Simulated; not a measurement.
# Ga2HO+ (singlet): from Hartree-Fock to the top rungs, cc-pVDZ

The task here is to estimate one member of a computed series from the others.

Computed with an electronic-structure code, Gaussian basis. Level: cc-pVDZ, core rule «outside noble gas», up to 29 orbitals frozen.

Plan: UHF; CCSD(T) on RHF; BCCD(T) on RHF; CISD; CCSDT(Q) on RHF; CASSCF and MRCISD+Q, 8 electrons in 8 orbitals; CASSCF and NEVPT2, 8 electrons in 8 orbitals.

18 further runs of the same task are left out: 7 that didn't finish, 11 set aside as unsound or not needed.

**What is computed**

The geometry is a PBE0/def2-TZVP stationary point (not a proven minimum) of the parent state, kept for this charge and spin. No spin-orbit coupling is included. The filled d shell of Ga may be among the frozen orbitals whatever the setting's name suggests; the logs give the count.

4 atoms, charge 1, spin multiplicity 1.

Atoms are counted from 1 here; the program's logs count them from 0.

Bond lengths: Ga1–Ga2 2.692 Å, Ga2–O3 1.757 Å, O3–H4 0.952 Å. Angles: Ga1–Ga2–O3 180.0°, Ga2–O3–H4 180.0°.

Set-up of the first run:

Contents of in.yaml:

```yaml
crystal:
  periodic: [false, false, false]
  atoms:
    - {symbol: Ga, position_ang: [0.000000, 0.000000, -3.135100]}
    - {symbol: Ga, position_ang: [0.000000, 0.000000, -0.443400]}
    - {symbol: O, position_ang: [0.000000, 0.000000, 1.313400]}
    - {symbol: H, position_ang: [0.000000, 0.000000, 2.265100]}
basis:
  gaussian: {orbitals: cc-pVDZ}
total_charge: 1
magnetization: {spin_polarized: true, initial_magnetization: 0}
hamiltonian: {xc: hf}
output: {orbitals: {seedname: orbitals}}
```

Started as:

```console
dft run in.yaml --threads 1 --pin off --events-out ev --progress --plain --max-ram 2393MiB
```

Among the steps run: UHF; CCSD(T) on RHF; BCCD(T) on RHF; CISD; CCSDT(Q) on RHF; CASSCF and MRCISD+Q, 8 electrons in 8 orbitals; CASSCF and NEVPT2, 8 electrons in 8 orbitals.

One table of the session follows, with a row left open; its other results are not shown here.

| method | from RCCSDT(Q) (meV) |
| --- | --- |
| RHF | ? |
| RMP2 | +904.9 |
| RCCSD | +264.5 |
| RCCSD(T) | +50.4 |
| BCCD(T) | +45.4 |
| RCCSDT | +29.1 |
| RCCSDT(Q) | 0 |
| CASSCF frontier | +4599.6 |
| MRCISD frontier | +416.4 |
| MRCISD+Q frontier | +29.2 |

Estimate the missing values for RHF.

The run gave: from RCCSDT(Q) (meV): +8251.6. In the column «from RCCSDT(Q) (meV)» it is the highest.

Not comparable, so not listed: CISD; CASSCF and NEVPT2, 8 electrons in 8 orbitals (they don't share determinant, frozen orbitals or solution with the rows shown, or repeat one).

To keep in mind: Warnings in the runs' records: passed over end.

Timing: 7 timed runs behind this (inputs of 4 atoms) took 1 to 47 s of wall time each (median 2.4 s), on one thread of AMD EPYC 9R45. For example: CCSD(T)/cc-pVDZ, 1 s; BCCD(T)/cc-pVDZ, 1.1 s; CCSDT(Q)/cc-pVDZ, 9 s. This isn't a like-for-like benchmark. The hosts were shared with other jobs. The program was a development build.
